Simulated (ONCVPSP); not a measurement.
# Fe: generating and testing an ONCV potential

Task: generate the file, and judge it by its errors in other configurations, its logarithmic derivatives, its ghosts and its cutoff.

Program: ONCVPSP 4.0.1. Reference atom: PBE, scalar-relativistic, spherical and spin-unpolarised. All values are calculated.

## (1) The design

The settings as typed:

```
element                 : iron (Fe, Z = 26)
type                    : optimised norm-conserving Vanderbilt (ONCV)
frozen core             : [Ne] 3s2
valence charge          : 14
reference configuration : 3p6 3d6 4s2
partial waves           : 4s: rc 2.50 bohr, ncon 4, nbas 7, qcut 2.1 1/bohr, 2 projectors, debl 0.5 Ha; 3p: rc 0.85 bohr, ncon 4, nbas 8, qcut 10.1 1/bohr, 2 projectors, debl 1.7 Ha; 3d: rc 1.50 bohr, ncon 4, nbas 9, qcut 10.2 1/bohr, 1 projector
local potential         : polynomial inside 0.60 bohr (lpopt 2, dvloc0 0 Ha)
core correction         : not asked for
```

## (2) Generating the potential

Input file Fe.dat:

```
# ATOM AND REFERENCE CONFIGURATION
# atsym  z   nc   nv     iexc    psfile
  Fe 26.00    4    3        4      upf
#
#   n    l    f
    1    0    2.00
    2    0    2.00
    2    1    6.00
    3    0    2.00
    3    1    6.00
    3    2    6.00
    4    0    2.00
#
# PSEUDOPOTENTIAL AND OPTIMIZATION
# lmax
    2
#
#   l,   rc,      ep,       ncon, nbas, qcut
    0    2.50    0.00    4    7    2.10
    1    0.85    0.00    4    8   10.10
    2    1.50    0.00    4    9   10.20
#
# LOCAL POTENTIAL
# lloc, lpopt,  rc(5),   dvloc0
    4    2    0.60    0.00
#
# VANDERBILT-KLEINMAN-BYLANDER PROJECTORs
# l, nproj, debl
    0    2    0.50
    1    2    1.70
    2    1    3.20
#
# MODEL CORE CHARGE
# icmod, fcfact, rcfact
    0    0.00    0.00
#
# LOG DERIVATIVE ANALYSIS
# epsh1, epsh2, depsh
   -4.00    5.00    0.02
#
# OUTPUT GRID
# rlmax, drl
    6.00    0.01
#
# TEST CONFIGURATIONS
# ncnf
    4
# nvcnf
#   n    l    f
    3
    3    1    6.00
    3    2    6.00
    4    0    1.00
#
    3
    3    1    6.00
    3    2    6.00
    4    0    0.00
#
    3
    3    1    6.00
    3    2    5.00
    4    0    0.00
#
    3
    3    1    6.00
    3    2    6.00
    4    0    1.50
#
```

Run with:

```console
$ oncvpsp.x < Fe.dat > Fe.out
```

Output in Fe.out (without the consistency checks and plot data):

```text
ONCVPSP  (Optimized Norm-Conservinng Vanderbilt PSeudopotential)
scalar-relativistic version 4.0.1

#   n    l    f        energy (Ha)
    1    0    2.00    -2.5720573E+02
    2    0    2.00    -3.0124388E+01
    2    1    6.00    -2.5667700E+01
    3    0    2.00    -3.4550910E+00
    3    1    6.00    -2.2065344E+00
    3    2    6.00    -2.7580115E-01
    4    0    2.00    -1.9448241E-01

Reference configufation results
  iterations    29
  all-electron total energy (Ha)   -1.27244976D+03

Begin loop to  construct optimized pseudo wave functions
and semi-local pseudopoentials for all angular momenta

   Wellstate for l =  0  n =  5
     eigenvalue =   0.3055
     asymptotic potential =   0.8055
     half-point radius =  6.3043

Calculating optimized projector #   1

 for l=   0

    Fraction of norm inside rc  0.387682
    Optimizing pswf for qcut=   2.10 a_B^-1,  ecut=   2.21 Ha
    Residual kinetic energy error=  7.78D-03 Ha

    Energy error per electron        Cutoff
         Ha          eV             Ha
         0.01000     0.27211        1.99
         0.00100     0.02721       12.40
         0.00010     0.00272       18.24
         0.00001     0.00027       21.72

Calculating optimized projector #   2

 for l=   0

    Fraction of norm inside rc  0.199405
    Optimizing pswf for qcut=   2.10 a_B^-1,  ecut=   2.21 Ha
    Residual kinetic energy error=  1.25D-02 Ha

    Energy error per electron        Cutoff
         Ha          eV             Ha
         0.01000     0.27211        2.35
         0.00100     0.02721        6.89
         0.00010     0.00272       16.14
         0.00001     0.00027       26.63

WARNING wellstate: negative energy specified for n= 4 l=  1
WARNING scattering state with energy  0.25000000
WARNING will be used for the first projector

   Wellstate for l =  1  n =  4
     eigenvalue =   0.2500
     asymptotic potential =   0.7500
     half-point radius =  3.3679

Calculating optimized projector #   1

 for l=   1

    Fraction of norm inside rc  0.551473
    Optimizing pswf for qcut=  10.10 a_B^-1,  ecut=  50.97 Ha
    Residual kinetic energy error=  7.63D-04 Ha

    Energy error per electron        Cutoff
         Ha          eV             Ha
         0.01000     0.27211       24.32
         0.00100     0.02721       46.74
         0.00010     0.00272      234.26
         0.00001     0.00027      288.25

Calculating optimized projector #   2

 for l=   1

    Fraction of norm inside rc  0.044321
    Optimizing pswf for qcut=  10.10 a_B^-1,  ecut=  50.97 Ha
    Residual kinetic energy error=  9.78D-05 Ha

    Energy error per electron        Cutoff
         Ha          eV             Ha
         0.01000     0.27211       19.28
         0.00100     0.02721       26.34
         0.00010     0.00272       50.60
         0.00001     0.00027      172.26

Calculating optimized projector #   1

 for l=   2

    Fraction of norm inside rc  0.778227
    Optimizing pswf for qcut=  10.19 a_B^-1,  ecut=  51.92 Ha
    Residual kinetic energy error=  7.06D-06 Ha

    Energy error per electron        Cutoff
         Ha          eV             Ha
         0.01000     0.27211       35.32
         0.00100     0.02721       41.69
         0.00010     0.00272       46.60
         0.00001     0.00027       52.27

Construct Vanderbilt / Kleinmman-Bylander projectors

B matrix Hermiticity error, ll=   0
   1   2    1.5229E-05

  Orthonormal projector coefficients  9.1887E+00  1.1794E+00

B matrix Hermiticity error, ll=   1
   1   2    2.8260E-04

  Orthonormal projector coefficients  1.0471E+01  3.2641E+00

Pseudoatom total energy  -87.550836

Diagnostic tests using Vanderbilt-Kleinman-Bylander pseudopotentials
  1 or more projectors used as specified by nproj input data

   l    rcore       rmatch      e in        delta e   norm test  slope test

   0   2.5085381   2.5847027  -0.1944824  -0.0000005   1.0000167   1.0000287
   0   2.5085381   2.5847027   0.3055176   0.0000003   1.0000681   1.0000681

   1   0.8546419   0.8805906  -2.2065344  -0.0000530   1.0001714   1.0002443
   1   0.8546419   0.8805906   0.2500000   0.0000208   1.0004128   1.0004128

   2   1.5086633   1.5544696  -0.2758012  -0.0000024   0.9999980   1.0000065

 Testing for bound ghosts
   n   l    E NL Schr. Eq   E Basis Diag.   E Cutoff

       0                       -6.094919     29.68  WARNING - GHOST(-)
   1   0       -0.194483       -0.191825     29.68

   2   1       -2.206587       -2.199692    413.21

   3   2       -0.275804       -0.273210    151.44

 Testing for highly-localized positive-energy ghosts
       l    <radius>/rc     E Basis Diag.   E Cutoff

Test configuration 0

   n   l     f        eae           eps        diff
   1   0  2.0000 -257.20572988
   2   0  2.0000  -30.12438750
   2   1  6.0000  -25.66770032
   3   0  2.0000   -3.45509099
   3   1  6.0000   -2.20653441   -2.20658739   -5.30D-05
   3   2  6.0000   -0.27580115   -0.27580359   -2.44D-06
   4   0  2.0000   -0.19448241   -0.19448293   -5.12D-07

    Total energies and differences
      AE_ref= -1.27244976D+03  AE_tst= -1.27244976D+03  dif=  0.00D+00
      PS_ref= -8.75508363D+01  PS_tst= -8.75508363D+01  dif= -2.42D-13
      PSP excitation error=  2.42D-13

Test configuration 1

   n   l     f        eae           eps        diff
   1   0  2.0000 -257.52143923
   2   0  2.0000  -30.43309633
   2   1  6.0000  -25.97699549
   3   0  2.0000   -3.76841372
   3   1  6.0000   -2.52035344   -2.51914962    1.20D-03
   3   2  6.0000   -0.58637748   -0.58637157    5.92D-06
   4   0  1.0000   -0.45307640   -0.45323061   -1.54D-04

    Total energies and differences
      AE_ref= -1.27244976D+03  AE_tst= -1.27212896D+03  dif=  3.21D-01
      PS_ref= -8.75508363D+01  PS_tst= -8.72299429D+01  dif=  3.21D-01
      PSP excitation error= -9.51D-05

Test configuration 2

   n   l     f        eae           eps        diff
   1   0  2.0000 -257.89188151
   2   0  2.0000  -30.79313517
   2   1  6.0000  -26.33789794
   3   0  2.0000   -4.13325749
   3   1  6.0000   -2.88533696   -2.88280547    2.53D-03
   3   2  6.0000   -0.94508788   -0.94542946   -3.42D-04

    Total energies and differences
      AE_ref= -1.27244976D+03  AE_tst= -1.27153351D+03  dif=  9.16D-01
      PS_ref= -8.75508363D+01  PS_tst= -8.66340969D+01  dif=  9.17D-01
      PSP excitation error= -4.91D-04

Test configuration 3

   n   l     f        eae           eps        diff
   1   0  2.0000 -258.60395753
   2   0  2.0000  -31.52836909
   2   1  6.0000  -27.07108001
   3   0  2.0000   -4.82036848
   3   1  6.0000   -3.56325652   -3.56471416   -1.46D-03
   3   2  5.0000   -1.58812892   -1.58641542    1.71D-03

    Total energies and differences
      AE_ref= -1.27244976D+03  AE_tst= -1.27027584D+03  dif=  2.17D+00
      PS_ref= -8.75508363D+01  PS_tst= -8.53766618D+01  dif=  2.17D+00
      PSP excitation error= -2.54D-04

Test configuration 4

   n   l     f        eae           eps        diff
   1   0  2.0000 -257.35609578
   2   0  2.0000  -30.27170490
   2   1  6.0000  -25.81527339
   3   0  2.0000   -3.60461330
   3   1  6.0000   -2.35632189   -2.35579103    5.31D-04
   3   2  6.0000   -0.42432605   -0.42430309    2.30D-05
   4   0  1.5000   -0.31936599   -0.31942216   -5.62D-05

    Total energies and differences
      AE_ref= -1.27244976D+03  AE_tst= -1.27232172D+03  dif=  1.28D-01
      PS_ref= -8.75508363D+01  PS_tst= -8.74227743D+01  dif=  1.28D-01
      PSP excitation error= -2.56D-05
```

Wall time 2.5 s (1 thread of Intel Xeon 6975P-C, shared host).

The projector energies used in the p channel were -2.207, 0.250 Ha; the program set a typed value aside.

All-electron and pseudo partial waves u(r) = r·R(r), from the program's wave files:

```tsv
r (bohr)	3d AE	3d PS	4s AE	4s PS
0.125	0.1135	0.0192	0.1178	0.0214
0.250	0.4019	0.1355	0.1096	0.0452
0.375	0.6647	0.3731	-0.0928	0.0728
0.500	0.8323	0.6667	-0.2367	0.1041
0.625	0.9093	0.9108	-0.2706	0.1376
0.750	0.9201	1.0301	-0.2196	0.1716
0.875	0.8903	1.0198	-0.1210	0.2050
1.000	0.8390	0.9294	-0.0035	0.2381
1.125	0.7780	0.8192	0.1151	0.2726
1.250	0.7144	0.7250	0.2248	0.3106
1.375	0.6520	0.6529	0.3213	0.3539
1.500	0.5929	0.5929	0.4028	0.4023
1.625	0.5381	0.5381	0.4694	0.4535
1.750	0.4877	0.4878	0.5222	0.5037
1.875	0.4420	0.4420	0.5626	0.5483
2.000	0.4005	0.4005	0.5920	0.5839
2.125	0.3630	0.3630	0.6119	0.6086
2.250	0.3291	0.3291	0.6236	0.6228
2.375	0.2984	0.2984	0.6284	0.6283
2.500	0.2707	0.2707	0.6272	0.6272
2.625	0.2456	0.2456	0.6212	0.6211
2.750	0.2229	0.2229	0.6110	0.6110
2.875	0.2023	0.2023	0.5976	0.5975
3.000	0.1836	0.1836	0.5815	0.5815
3.125	0.1667	0.1667	0.5633	0.5633
3.250	0.1513	0.1513	0.5436	0.5436
```

## (3) The configuration tests of the same run

The tests as a table, with energies relative to 3p6 3d6 4s2.

```csv
valence configuration,charge,ΔE all-electron (eV),error AE − PS (meV)
3p6 3d6 4s1,+1,8.729,-2.6
3p6 3d6 4s0,+2,24.932,-13
3p6 3d5 4s0,+3,59.155,-6.9
3p6 3d6 4s1.5,+0.5,3.484,-0.7
```

## (4) Logarithmic derivatives

Taken from the files of the generation run. The phase is arctan(r·R′/R) of the radial function R, unwrapped, with energies in Ha. A pole is an energy at which the radial function vanishes at the test radius. The pseudo phase is shifted by a multiple of π to meet the all-electron one at the reference energy. Levels narrower than the energy grid can be missing from the poles. The last column is the largest difference on the grid between −0.5 and +0.5 Ha.

| channel | radius (bohr) | reference (Ha) | poles AE | poles PS | window around the reference with phases within 0.05 rad (Ha) | largest difference near zero (rad) |
| --- | --- | --- | --- | --- | --- | --- |
| s | 2.54 | -0.19 | -3.44, 0.82 | 0.82, 4.31 | -3.4 to 2.1 | 0.000 |
| p | 0.86 | -2.21 | 4.05 | 4.05 | the whole range | 0.000 |
| d | 1.53 | -0.28 | 0.33 | 0.35 | below 1.4 | 0.007 |

Phases (rad) along the scan:

```tsv
E (Ha)	d AE	d PS	p AE	p PS
-3.98	1.267	1.268	-0.456	-0.456
-3.50	1.239	1.240	-0.657	-0.657
-3.02	1.201	1.203	-0.824	-0.824
-2.54	1.147	1.150	-0.958	-0.958
-2.06	1.064	1.069	-1.066	-1.066
-1.58	0.909	0.918	-1.152	-1.152
-1.10	0.532	0.546	-1.222	-1.222
-0.62	-0.498	-0.490	-1.281	-1.281
-0.14	-1.285	-1.284	-1.329	-1.329
0.34	-1.575	-1.568	-1.371	-1.371
0.82	-1.743	-1.724	-1.407	-1.407
1.30	-1.897	-1.853	-1.439	-1.439
1.78	-2.100	-2.001	-1.467	-1.467
2.26	-2.458	-2.215	-1.492	-1.492
2.74	-3.125	-2.583	-1.515	-1.515
3.22	-3.806	-3.178	-1.537	-1.537
3.70	-4.168	-3.753	-1.557	-1.557
4.18	-4.352	-4.092	-1.576	-1.576
4.66	-4.460	-4.279	-1.594	-1.594
```

## (5) Plane-wave cutoff and ghosts

From the same output: the cutoffs (Ha) at which the residual kinetic energy of the hardest occupied pseudo-wave falls to 1 and 0.1 mHa per electron are 47 Ha and 234 Ha.

The program's own ghost test: GHOST(-) flagged for s at -165.9 eV; no localised positive-energy state flagged.

Cutoff (Ha) at which the first wave of each channel reaches a given error (Ha per electron):

```tsv
error	s	p	d
1.0e-02	2.0	24.3	35.3
3.2e-03	3.6	27.9	38.7
1.0e-03	12.4	46.7	41.7
3.2e-04	16.0	97.1	44.4
1.0e-04	18.2	234.3	46.6
3.2e-05	19.7	267.1	48.7
1.0e-05	21.7	288.3	52.3
```

## (6) Results

```
                                                quantity                     value
  cutoffs for 1 and 0.1 mHa per electron, occupied waves          47 Ha and 234 Ha
                                            bound ghosts           s at -165.85 eV
                                          GHOST(+) flags        none at low energy
                            largest test error (AE − PS)  -13 meV, for 3p6 3d6 4s0
largest phase difference near zero energy, channels read                 0.007 rad
                 projector energies reset by the program       p: -2.207, 0.250 Ha
```

It has a bound ghost (s), a state that the atom doesn't have, and that rules the file out. The worst unpolarised test, 3p6 3d6 4s0, is off by 13 meV on 24.9 eV; by total energies transferability rates as good. Atomic tests can pass in spite of a ghost, since they solve only for the levels asked. It counts as hard, with 47 Ha needed at the looser tolerance. The tighter tolerance needs 234 Ha, and converged work needs a cutoff nearer that. Near zero energy the phases of the channels with partial waves agree within 0.007 rad.
